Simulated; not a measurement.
# KMgH3: the cost of one run

Method: DFT PBEsol, scalar-relativistic, plane waves, PAW.

7 further runs of the same task are left out: 7 set aside as unsound or not needed.

**1. The structure to begin with**

It takes space group Pm-3m (No. 221, cubic). The conventional cell has a = 3.975 Å, b = 3.975 Å, c = 3.975 Å, α = 90.00°, β = 90.00°, γ = 90.00°. K (site symmetry m-3m) has 12 H at 2.81 Å as nearest neighbours. Around Mg (site symmetry m-3m) lie 6 H at 1.99 Å. H (site symmetry 4/mmm) is surrounded by 2 Mg at 1.99 Å and 4 K at 2.81 Å.

Coordinates:

```
CELL_PARAMETERS angstrom
3.97518 0.00000 0.00000
0.00000 3.97518 0.00000
0.00000 0.00000 3.97518
ATOMIC_POSITIONS crystal
K 0.00000 0.00000 0.00000
Mg 0.50000 0.50000 0.50000
H 0.00000 0.50000 0.50000
H 0.50000 0.00000 0.50000
H 0.50000 0.50000 0.00000
```

It is the result of an earlier relaxation at this level (volume 12.56 Å³/atom; gap on the mesh: 2.37 eV).

**2. What is varied**

The energy is mapped over two normal modes frozen in (zone-centre modes of the cell shown).

The axes are (1) amplitude of mode 4 (188 cm⁻¹), largest displacement: 11 values from −0.163 Å; (2) amplitude of mode 14 (1209 cm⁻¹), largest displacement: 11 values from −0.159 Å.

Nothing else is relaxed (the cell and all other modes fixed). Energies count from the relaxed high-symmetry cell. Points are written as (first, second).

The modes come from a phonon run on the reference cell, made beforehand.

The patterns, per unit of each coordinate (Å):

```csv
atom,x1,y1,z1,x2,y2,z2
K1,-0.670,0.000,0.000,0.000,-0.002,0.000
Mg2,1.000,0.000,0.000,0.000,-0.021,0.000
H3,0.698,0.000,0.000,0.000,-0.202,0.000
H4,0.584,0.000,0.000,0.000,1.000,0.000
H5,0.584,0.000,0.000,0.000,-0.202,0.000
```

**3. The run at (−0.163 Å, −0.064 Å)**

Input file input.yaml:

```yaml
crystal:
  lattice:
    - [3.9751780491, 0.0, 0.0]
    - [0.0, 3.9751780491, 0.0]
    - [0.0, 0.0, 3.9751780491]
  atoms:
    - { symbol: K, position: [0.0274640493, 3.30236e-05, 0.0] }
    - { symbol: Mg, position: [0.4589955474, 0.5003423036, 0.5] }
    - { symbol: H, position: [-0.0286384719, 0.5032323512, 0.5] }
    - { symbol: H, position: [0.476033315, -0.0159992834, 0.5] }
    - { symbol: H, position: [0.476033315, 0.5032323512, 0.0] }
basis:
  ecutwfc: 520.0
kpoints:
  mp_grid: { grid: [8, 8, 8] }
hamiltonian:
  xc: pbesol
scf:
  occupations: { method: gaussian, width: 0.05 }
output:
  forces: true
  stress: true
  eigenvalues: true
```

The run is started by

```
dft run input.yaml --threads 1 --pin off --max-ram 2048MiB --backend cpu --events-out ev --progress --plain --runs-dir out
```

What time and memory should one allow on 1 thread of Intel Xeon 6975P-C (Granite Rapids), shared host?

About 8.5 s, with a peak of 0.57 GiB.
